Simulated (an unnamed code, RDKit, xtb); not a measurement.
# Isomers of C6H5NO, a sample narrowed down

Which of a sample of isomers of C6H5NO is the most stable in the gas at 298.15 K, and what are its properties? The sample is small against all isomers, and the most stable one of this formula need not be in it.

The funnel: GFN2-xTB relaxations, single points with a density functional, relaxations at B3LYP/def2-SVP, harmonic vibrations (at GFN2-xTB), and a last energy at a higher level. All values are calculated.

## (1) Candidates

Isomers were taken from a list of plausible structures; this is a sample, not all of them. That gives 4 candidates.

```tsv
label	SMILES	spin
c213	N#CC[C@@H]1C=CC1=O	singlet
c609	N#CCC1=CC=C1O	singlet
c747	N#CCC1=C(O)C=C1	singlet
c776	N#CCC1=CCC1=O	singlet
```

Candidates are built by distance geometry, with a force field where one applies, in up to four conformers (letters a to d).

## (2) Cheap relaxation of all starts

All 9 starts are relaxed the same way. One of them, c776b (taken from a list of tautomers, embedded by distance geometry and MMFF94), in full:

start.xyz

```xyz
13
c776b
C     -2.483892    -0.748797     1.871074
C     -1.791564    -0.849738     0.573117
C     -0.433928    -0.150617     0.551329
C      0.351942     0.556796     1.433420
C      1.480038     0.769405     0.402523
C      0.595648    -0.003433    -0.472765
N     -2.937530    -0.660338     2.945944
O      0.578271    -0.411974    -1.679319
H     -1.615901    -1.944503     0.376024
H     -2.413895    -0.422621    -0.189121
H      0.263747     0.917694     2.473319
H      1.682014     1.831126     0.052018
H      2.427979     0.340256     0.635042
```

The run is started by

```sh
xtb start.xyz --gfn 2 --opt
```

The log of the run, cut to the lines that bear on the results:

```text
* xtb version 6.7.1
[...]
          :  # basis functions                  37          :
[...]
          :  # electrons                        40          :
[...]
          :  Hamiltonian                  GFN2-xTB          :
[...]
          :  net charge                          0          :
          :  unpaired electrons                  0          :
[...]
   *** convergence criteria satisfied after 12 iterations ***
[...]
   *** GEOMETRY OPTIMIZATION CONVERGED AFTER 9 ITERATIONS ***
[...]
   *** convergence criteria satisfied after 3 iterations ***
[...]
         ::                     SUMMARY                     ::
         :::::::::::::::::::::::::::::::::::::::::::::::::::::
         :: total energy             -22.276647813148 Eh    ::
         :: gradient norm              0.000752372084 Eh/a0 ::
         :: HOMO-LUMO gap              3.030382360189 eV    ::
         ::.................................................::
         :: SCC energy               -22.639150526505 Eh    ::
         :: -> isotropic ES            0.030829864219 Eh    ::
         :: -> anisotropic ES          0.001189744846 Eh    ::
         :: -> anisotropic XC          0.022992366877 Eh    ::
         :: -> dispersion             -0.008651766736 Eh    ::
         :: repulsion energy           0.362502713357 Eh    ::
         :: add. restraining           0.000000000000 Eh    ::
         :: total charge               0.000000000000 e     ::
         :::::::::::::::::::::::::::::::::::::::::::::::::::::
[...]
        20        2.0000           -0.4140032             -11.2656 (HOMO)
        21                         -0.3026387              -8.2352 (LUMO)
[...]
     #   Z          covCN         q      C6AA      α(0)
     1   6          1.902     0.117    28.234     8.582
     2   6          3.805    -0.050    21.468     6.596
     3   6          3.212    -0.018    27.795     8.580
     4   6          3.291    -0.018    26.791     8.306
     5   6          4.063    -0.093    22.177     6.689
     6   6          3.215     0.244    22.367     7.695
     7   7          0.911    -0.229    26.003     7.375
     8   8          0.856    -0.321    20.160     6.020
     9   1          0.924     0.090     1.884     2.146
    10   1          0.924     0.090     1.883     2.146
    11   1          0.926     0.060     2.194     2.317
    12   1          0.925     0.064     2.154     2.295
    13   1          0.925     0.064     2.154     2.295
[...]
     #   Z sym  total        # sym  WBO       # sym  WBO       # sym  WBO
 ---------------------------------------------------------------------------
     1   6      3.947 --     7      2.854     2      1.048
     2   6      3.998 --     1      1.048     3      0.996    10      0.925
                             9      0.925
     3   6      3.974 --     4      1.782     6      1.010     2      0.996
     4   6      3.974 --     3      1.782     5      1.013    11      0.968
     5   6      3.989 --     4      1.013    12      0.960    13      0.960
                             6      0.938
     6   6      3.920 --     8      1.880     3      1.010     5      0.938
     7   7      3.009 --     1      2.854
     8   8      2.140 --     6      1.880
     9   1      0.992 --     2      0.925
    10   1      0.992 --     2      0.925
    11   1      0.996 --     4      0.968
[...]
molecular dipole:
                 x           y           z       tot (Debye)
 q only:        0.303       0.201       0.132
   full:        0.490       0.210      -0.112       1.384
molecular quadrupole (traceless):
[...]
          | TOTAL ENERGY              -22.276647813148 Eh   |
          | GRADIENT NORM               0.000752372084 Eh/α |
          | HOMO-LUMO GAP               3.030382360189 eV   |
           -------------------------------------------------
[...]
```

## (3) The minima found

9 of the 9 relaxations converged. 9 distinct structures remain:

```tsv
label	start	SMILES after	spin	energy (kcal/mol)
c776b	drawn	N#CCC1=CCC1=O	singlet	0.0
c776a	drawn	N#CCC1=CCC1=O	singlet	0.6
c213a	drawn	N#CC[C@@H]1C=CC1=O	singlet	3.4
c213c	drawn	N#CC[C@@H]1C=CC1=O	singlet	3.8
c213b	drawn	N#CC[C@@H]1C=CC1=O	singlet	4.9
c747b	drawn	N#CCC1=C(O)C=C1	singlet	39.9
c609a	drawn	N#CCC1=CC=C1O	singlet	40.3
c609b	drawn	N#CCC1=CC=C1O	singlet	40.6
c747a	drawn	N#CCC1=C(O)C=C1	singlet	41.5
```

## (4) Single points on the low minima

A choice of the minima (the low ones first, few conformers of a pattern, up to a cap) and the lowest that fell apart get a single point at r2SCAN-D4/def2-SVP on the tight-binding geometry, and one at HF/STO-3G for comparison. Some singlets are also tried as triplets at the same geometry (label ending in t). Within 40 kcal/mol but not screened, among others: c213b. The first, c776b:

input.yaml

```yaml
basis:
  gaussian:
    orbitals: def2-SVP
crystal:
  periodic: [false, false, false]
  atoms:
    - {symbol: C, position_ang: [-2.376194, -0.707253, 1.891666]}
    - {symbol: C, position_ang: [-1.762350, -0.854887, 0.595760]}
    - {symbol: C, position_ang: [-0.436584, -0.170379, 0.542019]}
    - {symbol: C, position_ang: [0.317642, 0.540209, 1.397154]}
    - {symbol: C, position_ang: [1.447655, 0.784566, 0.422000]}
    - {symbol: C, position_ang: [0.562656, -0.031947, -0.545513]}
    - {symbol: "N", position_ang: [-2.845704, -0.579233, 2.925209]}
    - {symbol: O, position_ang: [0.656938, -0.386940, -1.681818]}
    - {symbol: H, position_ang: [-1.636995, -1.921088, 0.375706]}
    - {symbol: H, position_ang: [-2.426491, -0.435044, -0.168041]}
    - {symbol: H, position_ang: [0.187600, 0.843403, 2.419453]}
    - {symbol: H, position_ang: [1.613217, 1.820179, 0.128982]}
    - {symbol: H, position_ang: [2.401539, 0.321671, 0.670027]}
scf:
  lower_state_search: "off"
hamiltonian:
  xc: r2scan
  dispersion: d4
output: {orbitals: {seedname: orbitals}}
```

The run is started by

```sh
dft run input.yaml --threads 2 --pin off --max-ram 5220MiB --events-out events.jsonl --progress --plain --runs-dir runs
```

The log of the run, cut to the lines that bear on the results:

```text
Warning: RAYON_NUM_THREADS=2 ignored (pool sized by the plan → 2); use --threads N
Functional definition: r2SCAN
  name "r2SCAN"
[...]
1553 factors; their error is unknown
[...]
mean field -9825.21633099 eV, -361.0700403931 hartree, gradient 4.4e-6 eV, S^2 0.000000; 0 other end points of the search recorded, 0 dependent functions left out
reference -9825.21633986 eV, -361.0700407192 hartree; 28, 28 occupied and 109, 109 virtual orbitals, 1553 factors
Total energy: -9825.29835377 eV, -361.0730546745 hartree
Checks for a lower state left out: stability, starts, cluster_reference, orbital_swaps, neighbouring_geometries, increment
```

Wall time 2.5 s (2 threads of Arm Neoverse V2, shared host); peak memory 0.17 GiB.

Relative energies in kcal/mol, each column from its lowest structure that stays in one piece:

```tsv
label	SMILES	spin	GFN2-xTB	HF/STO-3G	r2SCAN-D4/def2-SVP
c776b	N#CCC1=CCC1=O	singlet	0.0	0.0	0.0
c776a	N#CCC1=CCC1=O	singlet	0.6	1.0	2.3
c213a	N#CC[C@@H]1C=CC1=O	singlet	3.4	3.2	2.7
c213c	N#CC[C@@H]1C=CC1=O	singlet	3.8	3.9	3.3
c747b	N#CCC1=C(O)C=C1	singlet	39.9	62.7	51.7
c776bt	N#CCC1=CCC1=O	triplet	–	–	74.8
c213at	N#CC[C@@H]1C=CC1=O	triplet	–	–	75.5
```

## (5) Refinement at B3LYP/def2-SVP

3 candidates are relaxed at B3LYP/def2-SVP (chosen among the lowest in one piece, one conformer a pattern). The first, c776b:

input.yaml

```yaml
crystal:
  periodic: [false, false, false]
  atoms:
    - symbol: C
      position_ang: [-2.376194, -0.707253, 1.891666]
    - symbol: C
      position_ang: [-1.762350, -0.854887, 0.595760]
    - symbol: C
      position_ang: [-0.436584, -0.170379, 0.542019]
    - symbol: C
      position_ang: [0.317642, 0.540209, 1.397154]
    - symbol: C
      position_ang: [1.447655, 0.784566, 0.422000]
    - symbol: C
      position_ang: [0.562656, -0.031947, -0.545513]
    - symbol: N
      position_ang: [-2.845704, -0.579233, 2.925209]
    - symbol: O
      position_ang: [0.656938, -0.386940, -1.681818]
    - symbol: H
      position_ang: [-1.636995, -1.921088, 0.375706]
    - symbol: H
      position_ang: [-2.426491, -0.435044, -0.168041]
    - symbol: H
      position_ang: [0.187600, 0.843403, 2.419453]
    - symbol: H
      position_ang: [1.613217, 1.820179, 0.128982]
    - symbol: H
      position_ang: [2.401539, 0.321671, 0.670027]
basis:
  gaussian:
    orbitals: def2-SVP
hamiltonian:
  xc: {name: B3LYP}
scf:
  lower_state_search: "off"
relax:
  f_tol: 0.006
```

The run is started by

```sh
dft run input.yaml --threads 2 --pin off --max-ram 5220MiB --events-out events.jsonl --progress --plain --runs-dir runs
```

The log of the run, cut to the lines that bear on the results:

```text
Warning: RAYON_NUM_THREADS=2 ignored (pool sized by the plan → 2); use --threads N
[...]
Functional definition: B3LYP
  name "B3LYP"
[...]
1574 factors; integrals over basis functions are off by at most 3.2e-4 eV
[...]
mean field -9830.91391725 eV, -361.2794228261 hartree, gradient 2.4e-6 eV, S^2 0.000000; 0 other end points of the search recorded, 0 dependent functions left out
[...]
reference -9830.91417023 eV, -361.2794321231 hartree; 28, 28 occupied and 109, 109 virtual orbitals, 1574 factors
relax step   1: F+E_penalty+E_count = -9830.91391725 eV  Δ(F+E_penalty+E_count) = +0.000e0 eV  max|allowed force component| = 1.891e0 eV/Å  Δτ_max = 0.0000 Å  (17 SCF iters, accepted)
[...]
relax step   6: F+E_penalty+E_count = -9830.98167793 eV  Δ(F+E_penalty+E_count) = -2.717e-5 eV  max|allowed force component| = 1.003e-2 eV/Å  Δτ_max = 0.0020 Å  (15 SCF iters, accepted)
[...]
Atom 4 at     1.478225     0.797759     0.411638 Å, force     0.000319    -0.001193    -0.000628 eV/Å
Atom 5 at     0.571913    -0.031089    -0.553386 Å, force    -0.001716     0.001314     0.002104 eV/Å
Atom 6 at    -2.921100    -0.610372     2.951119 Å, force     0.000246     0.000170    -0.000138 eV/Å
Atom 7 at     0.652944    -0.398494    -1.691638 Å, force     0.000505    -0.000926    -0.000706 eV/Å
Atom 8 at    -1.648789    -1.923006     0.366676 Å, force     0.000149     0.000129    -0.000349 eV/Å
Atom 9 at    -2.433457    -0.443244    -0.172420 Å, force     0.000136     0.000116    -0.000130 eV/Å
Atom 10 at     0.195619     0.850012     2.435711 Å, force    -0.000022    -0.000220     0.000116 eV/Å
Atom 11 at     1.647340     1.844680     0.107452 Å, force    -0.000233     0.000075     0.000070 eV/Å
Atom 12 at     2.448506     0.331961     0.654065 Å, force     0.000164     0.000292    -0.000092 eV/Å
Dipole moment:     0.291140     0.129834    -0.061773 e Å
Checks for a lower state left out: stability, starts, cluster_reference, orbital_swaps, neighbouring_geometries, increment
```

Run time: 21 s. Hardware: 2 threads of Arm Neoverse V2, shared host; peak memory 0.34 GiB.

Energy change by step (eV): 0.0000, -0.0626, -0.0674, -0.0677, -0.0677, -0.0678, -0.0678.

After the run. Bond lengths: C1–C2 1.464 Å, C2–C3 1.499 Å, C3–C4 1.353 Å, C4–C5 1.526 Å, C3–C6 1.499 Å, C5–C6 1.562 Å, C1–N7 1.158 Å, C6–O8 1.199 Å, C2–H9 1.105 Å, C2–H10 1.105 Å, C4–H11 1.092 Å, C5–H12 1.103 Å, C5–H13 1.103 Å. Some angles: C1–C2–C3 113.2°, C2–C1–N7 178.7°, C2–C3–C4 136.5°, C2–C3–C6 132.0°, C4–C3–C6 91.6°, C3–C4–C5 96.3°, C4–C5–C6 83.0°, C3–C6–C5 89.1°, C3–C6–O8 135.7°, C5–C6–O8 135.2°.

## (6) The relaxed candidates

```tsv
label	spin	r2SCAN-D4/def2-SVP (kcal/mol)	B3LYP/def2-SVP, relaxed (kcal/mol)	time
c776b	singlet	0.0	0.0	21 s
c213a	singlet	2.7	2.6	27 s
c747b	singlet	51.7	50.5	24 s
```

c776b: Bond lengths: C1–C2 1.464 Å, C2–C3 1.499 Å, C3–C4 1.353 Å, C4–C5 1.526 Å, C3–C6 1.499 Å, C5–C6 1.562 Å, C1–N7 1.158 Å, C6–O8 1.199 Å, C2–H9 1.105 Å, C2–H10 1.105 Å, C4–H11 1.092 Å, C5–H12 1.103 Å, C5–H13 1.103 Å. Some angles: C1–C2–C3 113.2°, C2–C1–N7 178.7°, C2–C3–C4 136.5°, C2–C3–C6 132.0°, C4–C3–C6 91.6°, C3–C4–C5 96.3°, C4–C5–C6 83.0°, C3–C6–C5 89.1°, C3–C6–O8 135.7°, C5–C6–O8 135.2°.

c213a: Bond lengths: C1–C2 1.465 Å, C2–C3 1.537 Å, C3–C4 1.527 Å, C4–C5 1.353 Å, C3–C6 1.572 Å, C5–C6 1.493 Å, C1–N7 1.159 Å, C6–O8 1.198 Å, C2–H9 1.103 Å, C2–H10 1.103 Å, C3–H11 1.104 Å, C4–H12 1.093 Å, C5–H13 1.092 Å. Some angles: C1–C2–C3 112.9°, C2–C1–N7 178.3°, C2–C3–C4 119.4°, C2–C3–C6 115.7°, C4–C3–C6 82.6°, C3–C4–C5 96.5°, C4–C5–C6 91.7°, C3–C6–C5 89.1°, C3–C6–O8 133.4°, C5–C6–O8 137.4°.

c747b: Bond lengths: C1–C2 1.468 Å, C2–C3 1.494 Å, C3–C4 1.352 Å, C4–C5 1.560 Å, C3–C6 1.570 Å, C5–C6 1.340 Å, C1–N7 1.159 Å, C4–O8 1.325 Å, C2–H9 1.108 Å, C2–H10 1.108 Å, O8–H11 0.974 Å, C5–H12 1.088 Å, C6–H13 1.091 Å. Some angles: C1–C2–C3 108.9°, C2–C1–N7 174.5°, C2–C3–C4 136.5°, C2–C3–C6 136.0°, C4–C3–C6 87.5°, C3–C4–C5 92.1°, C3–C4–O8 139.0°, C5–C4–O8 128.9°, C4–C5–C6 88.3°, C3–C6–C5 92.1°.

[end of part 1 of 2]
